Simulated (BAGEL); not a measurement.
# ROHF/cc-pVDZ (density fitting with qzvpp-jkfit) run of C2HCl2Si (SMILES C#C[Si](Cl)Cl)

What is the energy change on altering one bond length of C2HCl2Si at ROHF/cc-pVDZ (density fitting with qzvpp-jkfit)? 

The calculation is run with BAGEL 1.2.2.

3 further runs of the same task are left out: 1 that didn't finish, 2 set aside as unsound or not needed.

## 1. Starting point

The species is C2HCl2Si (6 atoms), meant as a doublet with charge 0. As SMILES, `C#C[Si](Cl)Cl`. The shape is that of a PBE0-D4/def2-TZVP optimisation.

Bond lengths: C1–C2 1.208 Å, C2–Si3 1.804 Å, Si3–Cl4 2.043 Å, Si3–Cl5 2.043 Å, C1–H6 1.066 Å. Angles: C1–C2–Si3 172.9°, C2–Si3–Cl4 109.7°, C2–Si3–Cl5 109.7°, Cl4–Si3–Cl5 110.2°, C2–C1–H6 179.0°.

## 2. A single-point energy at ROHF/cc-pVDZ (density fitting with qzvpp-jkfit)

Input file job.json:

```json
{ "bagel": [

{
  "title": "molecule",
  "basis": "cc-pvdz.json",
  "df_basis": "qzvpp-jkfit",
  "angstrom": true,
  "geometry": [
    { "atom": "C", "xyz": [       1.324500,       0.483500,       1.111500 ] },
    { "atom": "C", "xyz": [       0.521500,       0.095400,       0.297200 ] },
    { "atom": "Si", "xyz": [      -0.504400,      -0.583800,      -1.021800 ] },
    { "atom": "Cl", "xyz": [      -1.914000,      -1.830600,      -0.226100 ] },
    { "atom": "Cl", "xyz": [      -1.406000,       0.937000,      -2.046300 ] },
    { "atom": "H", "xyz": [       2.020400,       0.834500,       1.839400 ] }
  ]
},

{ "title": "rohf", "nopen": 1 },

{ "title": "print", "file": "orbitals.molden", "orbitals": true }

]}
```

The basis set cc-pVDZ is read from a file made from the Basis Set Exchange's data (not shown).

Run with:

```bash
BAGEL_NUM_THREADS=1 BAGEL job.json > job.out
```

The log of the run:

```text
* using 1 threads per process

  ===============================================================
  ===============================================================

  *** Geometry ***

  { "atom" : "C", "xyz" : [      2.502942,      0.913683,      2.100431 ] },
  { "atom" : "C", "xyz" : [      0.985492,      0.180280,      0.561627 ] },
  { "atom" : "Si", "xyz" : [     -0.953178,     -1.103222,     -1.930922 ] },
  { "atom" : "Cl", "xyz" : [     -3.616936,     -3.459333,     -0.427267 ] },
  { "atom" : "Cl", "xyz" : [     -2.656955,      1.770673,     -3.866947 ] },
  { "atom" : "H", "xyz" : [      3.818003,      1.576976,      3.475962 ] },

  Number of auxiliary basis functions:      552

  Since a DF basis is specified, we compute 2- and 3-index integrals:
    o Being stored without compression. Storage requirement is 0.033 GB

  Number of basis functions:       87
  Number of electrons      :       61

    * METHOD: MOLECULE                             0.23

  *** Open-shell HF ***

  === Nuclear Repulsion ===
   293.7742620507

      * DIIS with orbital gradients will be used.

  === ROHF iteration (cc-pvdz.json) ===
      0      -1284.15881852          0.01857659           0.19
      1      -1284.25107106          0.00824126           0.18
      2      -1284.26568533          0.00373201           0.19
      3      -1284.26917736          0.00137266           0.18
      4      -1284.26996910          0.00066754           0.18
      5      -1284.27019691          0.00014812           0.18
      6      -1284.27025093          0.00004270           0.19
      7      -1284.27027341          0.00001410           0.19
      8      -1284.27027607          0.00000370           0.18
      9      -1284.27027785          0.00000189           0.18
     10      -1284.27027799          0.00000121           0.18
     11      -1284.27027798          0.00000060           0.19
     12      -1284.27027802          0.00000030           0.18
     13      -1284.27027802          0.00000011           0.18
     14      -1284.27027803          0.00000004           0.18
     15      -1284.27027803          0.00000002           0.19
     16      -1284.27027803          0.00000001           0.18
    * SCF iteration converged.

    * S^2 (ROHF) is 0.7500

    * Permanent dipole moment:
           (   -0.861184,    -0.078490,    -0.360409) a.u.

    * METHOD: ROHF                                 3.31

    * METHOD: PRINT                                0.01

  ===============================================================
```

Wall time 3.9 s (1 thread of Intel Xeon 6975P-C (Granite Rapids), shared host); peak memory 0.15 GiB.

## 3. The distorted shape at the same level

Input file input.json:

```json
{ "bagel" : [

{
  "title" : "molecule",
  "basis" : "cc-pvdz.json",
  "df_basis" : "qzvpp-jkfit",
  "angstrom" : true,
  "geometry" : [
    { "atom" : "C", "xyz" : [    1.632278,    0.687265,    1.507210 ] },
    { "atom" : "C", "xyz" : [    0.829278,    0.299165,    0.692910 ] },
    { "atom" : "Si", "xyz" : [   -0.504400,   -0.583800,   -1.021800 ] },
    { "atom" : "Cl", "xyz" : [   -1.914000,   -1.830600,   -0.226100 ] },
    { "atom" : "Cl", "xyz" : [   -1.406000,    0.937000,   -2.046300 ] },
    { "atom" : "H", "xyz" : [    2.328178,    1.038265,    2.235110 ] }
  ]
},
{
  "title" : "rohf",
  "nopen" : 1
},
{
  "title" : "print",
  "file" : "orbitals.molden",
  "orbitals" : true
}

]}
```

The basis set cc-pVDZ is read from a file made from the Basis Set Exchange's data (not shown).

Run with:

```bash
BAGEL_NUM_THREADS=1 BAGEL input.json > input.out
```

The log of the run:

```text
* using 1 threads per process

  ===============================================================
  ===============================================================

  *** Geometry ***

  { "atom" : "C", "xyz" : [      3.084558,      1.298743,      2.848214 ] },
  { "atom" : "C", "xyz" : [      1.567108,      0.565340,      1.309410 ] },
  { "atom" : "Si", "xyz" : [     -0.953178,     -1.103222,     -1.930922 ] },
  { "atom" : "Cl", "xyz" : [     -3.616936,     -3.459333,     -0.427267 ] },
  { "atom" : "Cl", "xyz" : [     -2.656955,      1.770673,     -3.866947 ] },
  { "atom" : "H", "xyz" : [      4.399619,      1.962036,      4.223746 ] },

  Number of auxiliary basis functions:      552

  Since a DF basis is specified, we compute 2- and 3-index integrals:
    o Being stored without compression. Storage requirement is 0.033 GB

  Number of basis functions:       87
  Number of electrons      :       61

    * METHOD: MOLECULE                             0.22

  *** Open-shell HF ***

  === Nuclear Repulsion ===
   278.4289470174

      * DIIS with orbital gradients will be used.

  === ROHF iteration (cc-pvdz.json) ===
      0      -1284.08134634          0.02094475           0.20
      1      -1284.18222781          0.01033815           0.19
      2      -1284.20440973          0.00528137           0.18
      3      -1284.21120626          0.00135776           0.18
      4      -1284.21301521          0.00083956           0.18
      5      -1284.21363871          0.00030569           0.18
      6      -1284.21381942          0.00010631           0.18
      7      -1284.21389088          0.00003710           0.18
      8      -1284.21390311          0.00001357           0.18
      9      -1284.21390922          0.00000610           0.18
     10      -1284.21390922          0.00000292           0.18
     11      -1284.21390937          0.00000130           0.18
     12      -1284.21390930          0.00000084           0.18
     13      -1284.21390934          0.00000025           0.18
     14      -1284.21390934          0.00000012           0.18
     15      -1284.21390935          0.00000006           0.18
     16      -1284.21390936          0.00000002           0.18
     17      -1284.21390936          0.00000001           0.18
     18      -1284.21390936          0.00000001           0.18
    * SCF iteration converged.

    * S^2 (ROHF) is 0.7500

    * Permanent dipole moment:
           (   -0.104577,     0.301889,     0.429135) a.u.

    * METHOD: ROHF                                 3.66

    * METHOD: PRINT                                0.01

  ===============================================================
```

Run time: 4.2 s. Hardware: 1 thread of Intel Xeon 6975P-C (Granite Rapids), shared host; peak memory 0.15 GiB.

## 4. Results

Level: ROHF/cc-pVDZ (density fitting with qzvpp-jkfit).

| quantity | value |
| --- | --- |
| first shape: total energy | -1284.27028 Eh |
| first shape: dipole moment | 2.38 D |
| first shape: ⟨S²⟩ | 0.750 |
| distorted shape: total energy | -1284.21391 Eh |
| distorted shape: dipole moment | 1.36 D |
| distorted shape: ⟨S²⟩ | 0.750 |
| energy change with the C2–Si3 bond stretched from 1.804 to 2.345 Å | 1.534 eV |

With the C2–Si3 bond stretched from 1.804 to 2.345 Å the energy rises by 1.53 eV (148 kJ/mol). The first shape isn't relaxed at this level, so the change isn't measured from a minimum.
